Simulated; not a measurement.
# A Cd vacancy in chalcopyrite CdSiP2, 63 atoms, charge −2

Aim: the barrier for an atom's jump, from a relaxed start and a climbing-image band; single points by other levels frame it (PBEsol and HSE06).

Program: unnamed code, PAW, plane waves. These are calculated values, not measurements.

### 1 The system as built

63 atoms (15 Cd, 16 Si, 32 P); a = 11.289 Å, b = 11.289 Å, c = 10.501 Å, α = 90.00°, β = 90.00°, γ = 90.00°. All atoms were shaken off their sites by about 0.02 Å along each axis; atoms next to an added one may be pushed further to make room. Defect site 1: (0.500, 0.250, 0.250).

The runs, in order: (2) PBEsol relaxation at the single k point (¼, ¼, ¼), on 1 × NVIDIA GB300 Max-Q with 8 threads of Arm Neoverse-V2; (3) HSE06 single point at the single k point (¼, ¼, ¼), on 1 × NVIDIA GB300 Max-Q with 8 threads of Arm Neoverse-V2; (4) PBEsol band at the single k point (¼, ¼, ¼), on 1 × NVIDIA GB300 Max-Q with 8 threads of Arm Neoverse-V2; (5) HSE06 single point at the single k point (¼, ¼, ¼), on 1 × NVIDIA GB300 Max-Q with 8 threads of Arm Neoverse-V2.

### 2 Relaxation of the positions (PBEsol)

in.yaml

```yaml
crystal:
  lattice:
    - [11.289455, -0.000062, -0.000028]
    - [-0.000062, 11.289455, -0.000028]
    - [-0.000025, -0.000025, 10.500629]
  atoms:
    - { symbol: Cd, position: [0.998455, 0.998432, 0.001222] }
    - { symbol: Cd, position: [0.999944, 0.498398, 0.002732] }
    - { symbol: Cd, position: [0.496743, 0.998598, 0.001271] }
    - { symbol: Cd, position: [0.502471, 0.499392, 0.999494] }
    - { symbol: Cd, position: [0.998916, 0.251020, 0.250746] }
    - { symbol: Cd, position: [0.000171, 0.750190, 0.249684] }
    - { symbol: Cd, position: [0.501511, 0.747809, 0.244881] }
    - { symbol: Cd, position: [0.249968, 0.000843, 0.749854] }
    - { symbol: Cd, position: [0.253579, 0.499552, 0.753076] }
    - { symbol: Cd, position: [0.748958, 0.001829, 0.749036] }
    - { symbol: Cd, position: [0.750002, 0.499143, 0.750823] }
    - { symbol: Cd, position: [0.250067, 0.249155, 0.500571] }
    - { symbol: Cd, position: [0.253970, 0.748225, 0.498844] }
    - { symbol: Cd, position: [0.750430, 0.252520, 0.504401] }
    - { symbol: Cd, position: [0.750671, 0.746969, 0.499214] }
    - { symbol: Si, position: [0.997749, 0.998821, 0.498104] }
    - { symbol: Si, position: [0.000326, 0.498441, 0.500815] }
    - { symbol: Si, position: [0.503843, 0.000544, 0.499868] }
    - { symbol: Si, position: [0.499932, 0.498970, 0.503012] }
    - { symbol: Si, position: [0.250651, 0.000703, 0.250429] }
    - { symbol: Si, position: [0.249329, 0.501105, 0.251789] }
    - { symbol: Si, position: [0.748000, 0.998031, 0.250092] }
    - { symbol: Si, position: [0.750130, 0.500882, 0.250929] }
    - { symbol: Si, position: [0.253205, 0.247452, 0.997482] }
    - { symbol: Si, position: [0.251377, 0.753836, 0.998653] }
    - { symbol: Si, position: [0.749992, 0.249269, 0.001731] }
    - { symbol: Si, position: [0.748794, 0.748110, 0.001282] }
    - { symbol: Si, position: [0.000683, 0.247984, 0.750592] }
    - { symbol: Si, position: [0.000393, 0.748686, 0.750824] }
    - { symbol: Si, position: [0.500894, 0.249599, 0.751884] }
    - { symbol: Si, position: [0.499795, 0.747921, 0.749838] }
    - { symbol: P, position: [0.144355, 0.121958, 0.126542] }
    - { symbol: P, position: [0.148178, 0.623146, 0.126371] }
    - { symbol: P, position: [0.644702, 0.126296, 0.122318] }
    - { symbol: P, position: [0.646876, 0.622536, 0.123665] }
    - { symbol: P, position: [0.106614, 0.125452, 0.623490] }
    - { symbol: P, position: [0.102560, 0.622774, 0.623660] }
    - { symbol: P, position: [0.607098, 0.128186, 0.623485] }
    - { symbol: P, position: [0.605257, 0.627565, 0.622255] }
    - { symbol: P, position: [0.350367, 0.373436, 0.125000] }
    - { symbol: P, position: [0.355413, 0.874088, 0.128386] }
    - { symbol: P, position: [0.852330, 0.376374, 0.124322] }
    - { symbol: P, position: [0.853899, 0.876168, 0.126178] }
    - { symbol: P, position: [0.372589, 0.104850, 0.376077] }
    - { symbol: P, position: [0.375920, 0.606637, 0.373327] }
    - { symbol: P, position: [0.875716, 0.101176, 0.374577] }
    - { symbol: P, position: [0.876647, 0.603481, 0.374134] }
    - { symbol: P, position: [0.124498, 0.395822, 0.374803] }
    - { symbol: P, position: [0.124464, 0.896167, 0.375316] }
    - { symbol: P, position: [0.624559, 0.393303, 0.372586] }
    - { symbol: P, position: [0.624978, 0.895668, 0.377110] }
    - { symbol: P, position: [0.124884, 0.353580, 0.872596] }
    - { symbol: P, position: [0.121611, 0.855299, 0.876589] }
    - { symbol: P, position: [0.622546, 0.354676, 0.874726] }
    - { symbol: P, position: [0.623088, 0.851940, 0.874616] }
    - { symbol: P, position: [0.395675, 0.374888, 0.629215] }
    - { symbol: P, position: [0.396192, 0.873182, 0.626988] }
    - { symbol: P, position: [0.893674, 0.373757, 0.624838] }
    - { symbol: P, position: [0.895459, 0.873576, 0.625558] }
    - { symbol: P, position: [0.374002, 0.149639, 0.872375] }
    - { symbol: P, position: [0.374325, 0.643729, 0.874643] }
    - { symbol: P, position: [0.875931, 0.145644, 0.875994] }
    - { symbol: P, position: [0.874825, 0.645955, 0.876018] }
  symmetry: { detect: false }
kpoints:
  mp_grid: { grid: [1, 1, 1], shift: [0.25, 0.25, 0.25] }
hamiltonian:
  xc: pbesol
total_charge: -2
scf:
  occupations: { method: fermi_dirac, width: 0.01 }
relax:
  f_tol: 0.03
  max_steps: 80
  escape_saddle: false
  adjacent_minimum: "off"
output:
  forces: true
  eigenvalues: true
  populations: true
  charged_corrections: { epsilon: 10 }
```

Launch:

```sh
$ dft run in.yaml --threads 8 --pin off --max-ram 118750MiB --runs-dir r --events-out ev --progress --plain --backend cuda --devices 0,
```

The log of this run was not kept. Its report gave:

| item | value |
| --- | --- |
| plane waves | 26127 |
| k points | 1 |
| bands | 326 |
| electrons | 526 |
| SCF iterations of the last step | 6 |
| free energy (eV) | -156382.0790 |
| E at zero smearing (eV) | -156382.0790 |
| Fermi energy (eV) | 8.181 |
| largest force (eV/Å) | 0.009 on atom 19 |
| monopole term (eV) | 0.740 |

Wall time 8 s (1 × NVIDIA GB300 Max-Q with 8 threads of Arm Neoverse-V2, shared host); peak host memory 2.1 GiB.

Recorded steps of the relaxation:

| accepted step | energy change (eV) | largest force component (eV/Å) | SCF cycles |
| --- | --- | --- | --- |
| 1 | 0.000 | 1.206 | 7 |
| 2 | -0.967 | 0.386 | 6 |
| 3 | -1.103 | 0.082 | 6 |
| 4 | -1.113 | 0.032 | 6 |
| 5 | -1.114 | 0.006 | 6 |

Largest shifts, less the median shift:

| atom | shift (Å) | dx | dy | dz |
| --- | --- | --- | --- | --- |
| P50 | 0.294 | -0.188 | -0.090 | -0.208 |
| P34 | 0.291 | -0.035 | 0.170 | 0.233 |
| P44 | 0.286 | 0.190 | 0.060 | -0.205 |
| P40 | 0.278 | 0.125 | -0.145 | 0.202 |
| Cd3 | 0.217 | 0.103 | 0.138 | 0.132 |
| Cd14 | 0.200 | -0.122 | 0.029 | -0.156 |
| Cd4 | 0.180 | -0.073 | -0.106 | 0.126 |
| Cd12 | 0.166 | 0.111 | -0.051 | -0.112 |

The shell about the vacant site (Å):

| atom | before (Å) | after (Å) | own shift (Å) |
| --- | --- | --- | --- |
| P50 | 2.500 | 2.234 | 0.293 |
| P40 | 2.553 | 2.291 | 0.278 |
| P34 | 2.533 | 2.295 | 0.294 |
| P44 | 2.551 | 2.304 | 0.282 |
| Cd3 | 3.857 | 3.663 | 0.219 |
| Cd4 | 3.853 | 3.690 | 0.182 |
| Cd14 | 3.890 | 3.695 | 0.200 |
| Cd12 | 3.858 | 3.704 | 0.162 |

At the single k point (¼, ¼, ¼) the filled levels end at 7.297 eV and the empty ones begin at 9.066 eV, a spacing of 1.77 eV. This point lies off Γ, so the spacing can exceed the gap by much.

### 3 Single point with HSE06

in.yaml

```yaml
crystal:
  lattice:
    - [11.289455, -0.000062, -0.000028]
    - [-0.000062, 11.289455, -0.000028]
    - [-0.000025, -0.000025, 10.500629]
  atoms:
    - { symbol: Cd, position: [0.000889, 0.000869, 0.001474] }
    - { symbol: Cd, position: [0.000036, 0.500206, 0.000885] }
    - { symbol: Cd, position: [0.505688, 0.011051, 0.014103] }
    - { symbol: Cd, position: [0.495805, 0.490231, 0.011770] }
    - { symbol: Cd, position: [0.000430, 0.249217, 0.252909] }
    - { symbol: Cd, position: [0.999569, 0.749344, 0.251390] }
    - { symbol: Cd, position: [0.500163, 0.749197, 0.250542] }
    - { symbol: Cd, position: [0.251995, 0.002261, 0.752555] }
    - { symbol: Cd, position: [0.252605, 0.498728, 0.751008] }
    - { symbol: Cd, position: [0.747731, 0.000274, 0.751395] }
    - { symbol: Cd, position: [0.749414, 0.497515, 0.750795] }
    - { symbol: Cd, position: [0.259702, 0.244837, 0.490167] }
    - { symbol: Cd, position: [0.249738, 0.750032, 0.502330] }
    - { symbol: Cd, position: [0.739417, 0.255270, 0.489807] }
    - { symbol: Cd, position: [0.749804, 0.749635, 0.501508] }
    - { symbol: Si, position: [0.000518, 0.000727, 0.499673] }
    - { symbol: Si, position: [0.999396, 0.498509, 0.498529] }
    - { symbol: Si, position: [0.496295, 0.001306, 0.493752] }
    - { symbol: Si, position: [0.503842, 0.496611, 0.492127] }
    - { symbol: Si, position: [0.253885, 0.002798, 0.254151] }
    - { symbol: Si, position: [0.252747, 0.497091, 0.245911] }
    - { symbol: Si, position: [0.747654, 0.003345, 0.245928] }
    - { symbol: Si, position: [0.745528, 0.495102, 0.252460] }
    - { symbol: Si, position: [0.252834, 0.254862, 0.005945] }
    - { symbol: Si, position: [0.251612, 0.750021, 0.999999] }
    - { symbol: Si, position: [0.749406, 0.246096, 0.004314] }
    - { symbol: Si, position: [0.749051, 0.750090, 0.999718] }
    - { symbol: Si, position: [0.000566, 0.249998, 0.747187] }
    - { symbol: Si, position: [0.000183, 0.749847, 0.749527] }
    - { symbol: Si, position: [0.500293, 0.249735, 0.749157] }
    - { symbol: Si, position: [0.500236, 0.749404, 0.751002] }
    - { symbol: P, position: [0.147366, 0.124471, 0.126030] }
    - { symbol: P, position: [0.146718, 0.625195, 0.125073] }
    - { symbol: P, position: [0.641373, 0.141528, 0.144788] }
    - { symbol: P, position: [0.646569, 0.622988, 0.124510] }
    - { symbol: P, position: [0.106733, 0.125598, 0.621640] }
    - { symbol: P, position: [0.102694, 0.622348, 0.625426] }
    - { symbol: P, position: [0.602046, 0.123128, 0.622450] }
    - { symbol: P, position: [0.602602, 0.622391, 0.623817] }
    - { symbol: P, position: [0.361184, 0.360740, 0.144454] }
    - { symbol: P, position: [0.353689, 0.875805, 0.124720] }
    - { symbol: P, position: [0.854272, 0.374330, 0.124816] }
    - { symbol: P, position: [0.853059, 0.874277, 0.124590] }
    - { symbol: P, position: [0.389212, 0.110333, 0.356852] }
    - { symbol: P, position: [0.372685, 0.603281, 0.375243] }
    - { symbol: P, position: [0.872347, 0.102749, 0.376040] }
    - { symbol: P, position: [0.872591, 0.601251, 0.374089] }
    - { symbol: P, position: [0.127001, 0.396298, 0.375645] }
    - { symbol: P, position: [0.125085, 0.896482, 0.375316] }
    - { symbol: P, position: [0.607692, 0.385518, 0.353066] }
    - { symbol: P, position: [0.626083, 0.895859, 0.374794] }
    - { symbol: P, position: [0.124570, 0.352924, 0.874880] }
    - { symbol: P, position: [0.125095, 0.853071, 0.874330] }
    - { symbol: P, position: [0.624756, 0.351527, 0.876683] }
    - { symbol: P, position: [0.621191, 0.855815, 0.879043] }
    - { symbol: P, position: [0.397737, 0.374923, 0.622723] }
    - { symbol: P, position: [0.396592, 0.875171, 0.625806] }
    - { symbol: P, position: [0.893461, 0.371922, 0.620793] }
    - { symbol: P, position: [0.896443, 0.875524, 0.625891] }
    - { symbol: P, position: [0.375544, 0.148055, 0.878355] }
    - { symbol: P, position: [0.377506, 0.643364, 0.878650] }
    - { symbol: P, position: [0.875249, 0.146016, 0.874170] }
    - { symbol: P, position: [0.874005, 0.646288, 0.874231] }
  symmetry: { detect: false }
kpoints:
  mp_grid: { grid: [1, 1, 1], shift: [0.25, 0.25, 0.25] }
hamiltonian:
  xc: hse06
total_charge: -2
scf:
  occupations: { method: fermi_dirac, width: 0.01 }
output:
  forces: true
  eigenvalues: true
  populations: true
  charged_corrections: { epsilon: 10 }
  eigenstates: { kpoints: [[0.25, 0.25, 0.25]], e_range: [-6.0, 6.0], localisation: true }
```

Launch:

```sh
$ dft run in.yaml --threads 8 --pin off --max-ram 118750MiB --runs-dir r --events-out ev --progress --plain --backend cuda --devices 0,
```

The program printed:

```text
Pseudopotentials: kind: paw
Functional definition: HSE06
  parameter a = 0.25
  parameter omega = 0.11/bohr
  exchange = pbe_x - a*pbe_x_sr(omega) + a*exact_x_sr(omega)
  correlation = pbe_c
Crystal: 63 atoms, lattice volume = 1338.324 Å³
Basis set: ecut = 420 eV, 26127 PW (Γ), exchange–correlation on 160×160×144 points (8 copies of the dense FFT grid, shifted against one another)
Bands: 326, of which v1, the nominal top of the filled ones, is band 263 counted from 1 (262 counted from 0)
Symmetry: 1 space group operations
k-points: 1
Non-local potential: Cd, projectors of the file, l = 0: 3, l = 1: 2, l = 2: 2, l = 3: 1
Non-local potential: Si, projectors of the file, l = 0: 2, l = 1: 2, l = 2: 2
Non-local potential: P, projectors of the file, l = 0: 2, l = 1: 2, l = 2: 2
PAW form: soft (Blöchl's): semilocal exchange-correlation on the pseudo side does not see the compensation charge
PAW frozen core: Cd, regenerated for the run's functional, and the local potential with it (the file was generated under x = pbe(κ = 0.804, μ = 0.2195149727645171), c = pbe(β = 0.06672455060314922))
PAW frozen core: Si, regenerated for the run's functional, and the local potential with it (the file was generated under x = pbe(κ = 0.804, μ = 0.2195149727645171), c = pbe(β = 0.06672455060314922))
PAW frozen core: P, regenerated for the run's functional, and the local potential with it (the file was generated under x = pbe(κ = 0.804, μ = 0.2195149727645171), c = pbe(β = 0.06672455060314922))
PAW one-centre angular grid: Cd, 590 points (default); XC on 64 Gauss nodes
PAW one-centre angular grid: Si, 110 points (default); XC on 64 Gauss nodes
PAW one-centre angular grid: P, 110 points (default); XC on 64 Gauss nodes
Initial density: superposition of atomic densities (neutral atoms scaled as one to the charged cell's electrons: chi_scale 0, normalization atom), corrected by the library's trained network
Initial wavefunctions: pseudopotential atomic-orbital guess
Functional: x = pbe(κ = 0.804, μ = 0.2195149727645171), c = pbe(β = 0.06672455060314922), warm-up for x = pbe(κ = 0.804, μ = 0.2195149727645171) + 0.25 (exact − pbe) at short range (hse, ω = 0.20786987370883472 Å⁻¹), c = pbe(β = 0.06672455060314922); HSE06 as pw.x's `hse` composes it (authors' and Libxc's form: `xc: wpbeh`)
SCF iter   1: F=—  HF=-158169.382184 eV  |F-HF|=—  |Δ(HF+E_count)|=         —  Δρ=1.62e-2  dr2=4.58e0  ethr=1.77e-3  ⟨swp⟩=20.0  Hψ=1577  notcnv=1
preconditioner: auto → none  [insulator: Δε(μ)=1.950 eV  Ē_g=9.341 eV  σ=0.010 eV  W_gap=1.00  n_scr=270 (ndim 8)  ℏωp=20.5 eV  f_vac=0.001  D(μ)=0.00/eV (n_scr^D=0)]
iter 2 solved again at ethr=6.61e-5 eV; its pass at ethr=8.71e-4 eV (dr2=3.48e-1 eV) is discarded
SCF iter   2: F=—  HF=-158168.115977 eV  |F-HF|=—  |Δ(HF+E_count)|=    1.27e0  Δρ=4.69e-3  dr2=3.40e-1  ethr=6.61e-5  ⟨swp⟩=18.0  Hψ=1667  notcnv=0
[... 3 lines left out ...]
SCF 1 stopped early in 5 iterations: F = -158168.010990 eV  dr2 = 8.08e-5
Initial density: handed on by an earlier stage of this run
Initial wavefunctions: those handed on with the density
Functional: x = pbe(κ = 0.804, μ = 0.2195149727645171) + 0.25 (exact − pbe) at short range (hse, ω = 0.20786987370883472 Å⁻¹), c = pbe(β = 0.06672455060314922); HSE06 as pw.x's `hse` composes it (authors' and Libxc's form: `xc: wpbeh`)
[... 1 line left out ...]
Frozen-core exchange: fock
[... 9 lines left out ...]
SCF 2 stopped early in 8 iterations: F = -158248.306509 eV  dr2 = 5.93e-5
  Residual-converged pass: ⟨swp⟩=5.0  Hψ=1098  notcnv=0  max |occ|·‖R‖ = 6.2e-6 eV (tolerance 6.7e-6 eV)  dr2=5.07e-5  dr2_onsite=6.82e-7  max |Δocc| = 0.0e0
[... from here the SCF cycle lines were not kept, up to the last twenty ...]
hybrid outer 1: dexx = +1.896e-1 eV, tail = 3.30e-4 eV
[... 4 lines left out ...]
SCF iter   4: F=—  HF=-158248.305884 eV  |F-HF|=—  |Δ(HF+E_count)|=   6.25e-7  Δρ=2.02e-6  dr2=8.44e-8  ethr=5.19e-10  ⟨swp⟩=3.0  Hψ=644  notcnv=0
[... 50 lines left out ...]
  atom  19  Si    -0.04996153    -0.03912054    -0.01783922
  atom  20  Si     0.01414160    -0.01083265    -0.03661666
  atom  21  Si     0.00096221    -0.04943895     0.03055814
  atom  22  Si    -0.02912055     0.00366739     0.02664741
  atom  23  Si    -0.04178041    -0.04121849    -0.02956167
  atom  24  Si    -0.00486719    -0.04325598     0.02086064
  atom  25  Si    -0.02194985    -0.01448194     0.00134728
  atom  26  Si    -0.04632937     0.00752527     0.02907088
  atom  27  Si    -0.03693583    -0.01973613     0.00679420
  atom  28  Si    -0.01679938    -0.03786305     0.00743684
  atom  29  Si    -0.01698459    -0.03078210    -0.00209365
  atom  30  Si    -0.01371677    -0.02656077     0.00435469
  atom  31  Si    -0.01216317    -0.02646854    -0.00395584
  atom  32  P      0.20428503     0.00548549    -0.00481051
  atom  33  P      0.23987298     0.00140649    -0.01461017
  atom  34  P      0.19986540    -0.05408449    -0.05969626
  atom  35  P      0.23159392     0.02921574    -0.01518571
  atom  36  P     -0.23322940     0.02214519     0.02136662
  atom  37  P     -0.22289561     0.03781582     0.02005006
  atom  38  P     -0.20221679     0.02911561     0.03501678
  atom  39  P     -0.18315695     0.04155207     0.02049471
  atom  40  P     -0.22177326     0.04069814    -0.05128213
  atom  41  P     -0.21470529     0.00805478     0.00392384
  atom  42  P     -0.20015554     0.03560241     0.00850920
  atom  43  P     -0.21660848     0.03271061     0.00030907
  atom  44  P     -0.01339387    -0.22129575     0.04461842
  atom  45  P      0.02833212    -0.19702547     0.00458396
  atom  46  P      0.05804623    -0.21755248     0.02813598
  atom  47  P      0.03196047    -0.20960215     0.03130632
  atom  48  P     -0.02198994     0.23431526     0.00647783
  atom  49  P      0.01504884     0.22923100     0.00855998
  atom  50  P      0.05863847     0.25665080     0.06118167
  atom  51  P      0.01152754     0.21529207    -0.00741537
  atom  52  P      0.02539070    -0.18541835     0.01532172
  atom  53  P      0.02573655    -0.22440033     0.00992678
  atom  54  P      0.03047139    -0.20079804    -0.00345397
  atom  55  P      0.04264680    -0.23239735    -0.00092211
  atom  56  P      0.21773725     0.00297556     0.01072724
  atom  57  P      0.20872458     0.00581135    -0.01261289
  atom  58  P      0.24638601     0.02665576     0.00937830
  atom  59  P      0.23709912     0.00402128     0.00090786
  atom  60  P      0.00824697     0.21695415    -0.02125608
  atom  61  P     -0.00849565     0.24305801    -0.00963998
  atom  62  P      0.01607663     0.20993183     0.00383345
  atom  63  P      0.01278890     0.23779384    -0.00603680
  max |Σ_I F_I| component: 2.75e-4 eV/Å
--- Charged-cell corrections in eV (Makov–Payne, q = -2.000 e, ε = 10.000) ---
  F (periodic)     = -158248.305885  (uncorrected; the corrections below are reported, never added to it)
  E_corr1          = +0.740168  (monopole, q²α_M/2εL)
  F Makov-Payne    = -158247.565717  (F + E_corr1; no measured alignment; for a localised charge, not one spread in a band: unchecked)
--- Band table (eV) ---
[... 1 line left out ...]
--- Löwdin populations: 63 sites ---
  site symbol       q [e]
     0     Cd     18.7403
     1     Cd     18.7401
     2     Cd     18.7506
     3     Cd     18.7438
     4     Cd     18.7424
     5     Cd     18.7422
     6     Cd     18.7421
     7     Cd     18.7395
     8     Cd     18.7393
     9     Cd     18.7387
    10     Cd     18.7394
    11     Cd     18.7429
    12     Cd     18.7394
    13     Cd     18.7465
    14     Cd     18.7407
    15     Si      3.6008
    16     Si      3.6016
    17     Si      3.6131
    18     Si      3.6174
    19     Si      3.6144
    20     Si      3.6137
    21     Si      3.6166
    22     Si      3.6149
    23     Si      3.6167
    24     Si      3.6018
    25     Si      3.6161
    26     Si      3.6005
    27     Si      3.6004
    28     Si      3.6006
    29     Si      3.6061
    30     Si      3.6008
    31      P      5.6881
    32      P      5.6833
    33      P      5.4969
    34      P      5.6827
    35      P      5.6819
    36      P      5.6883
    37      P      5.6881
    38      P      5.6966
    39      P      5.5112
    40      P      5.6899
    41      P      5.6921
    42      P      5.6895
    43      P      5.5186
    44      P      5.6944
    45      P      5.6905
    46      P      5.6924
    47      P      5.6803
    48      P      5.6842
    49      P      5.4992
    50      P      5.6855
    51      P      5.6952
    52      P      5.6879
    53      P      5.6877
    54      P      5.6801
    55      P      5.6796
    56      P      5.6876
    57      P      5.6725
    58      P      5.6788
    59      P      5.6799
    60      P      5.6723
    61      P      5.6877
    62      P      5.6793
  spilling = 0.011243 (of n_electrons = 526.000000)
```

Run time: 30 s. Hardware: 1 × NVIDIA GB300 Max-Q with 8 threads of Arm Neoverse-V2, shared host; peak host memory 4.3 GiB.

At the single k point (¼, ¼, ¼) the filled levels end at 6.955 eV and the empty ones begin at 9.504 eV, a spacing of 2.55 eV. This point lies off Γ, so the spacing can exceed the gap by much.

The states next to the gap (eigenstates.tsv), from the top filled level:

| level (eV) | spin | filling | atoms sharing it | main element | its share | largest atom |
| --- | --- | --- | --- | --- | --- | --- |
| -0.33 | both | 2.00 | 37.0 | P | 0.73 | – |
| -0.28 | both | 2.00 | 31.0 | P | 0.74 | – |
| -0.18 | both | 2.00 | 31.5 | P | 0.75 | – |
| -0.17 | both | 2.00 | 36.0 | P | 0.75 | – |
| 0.00 | both | 2.00 | 12.5 | P | 0.77 | P44 (0.22) |
| 2.55 | both | 0.00 | 60.1 | P | 0.42 | – |
| 2.73 | both | 0.00 | 58.6 | P | 0.47 | – |
| 2.75 | both | 0.00 | 58.6 | P | 0.47 | – |

The largest force by HSE06 is 0.27 eV/Å, on P50: the geometry is not this level's minimum.

[end of part 1 of 3]
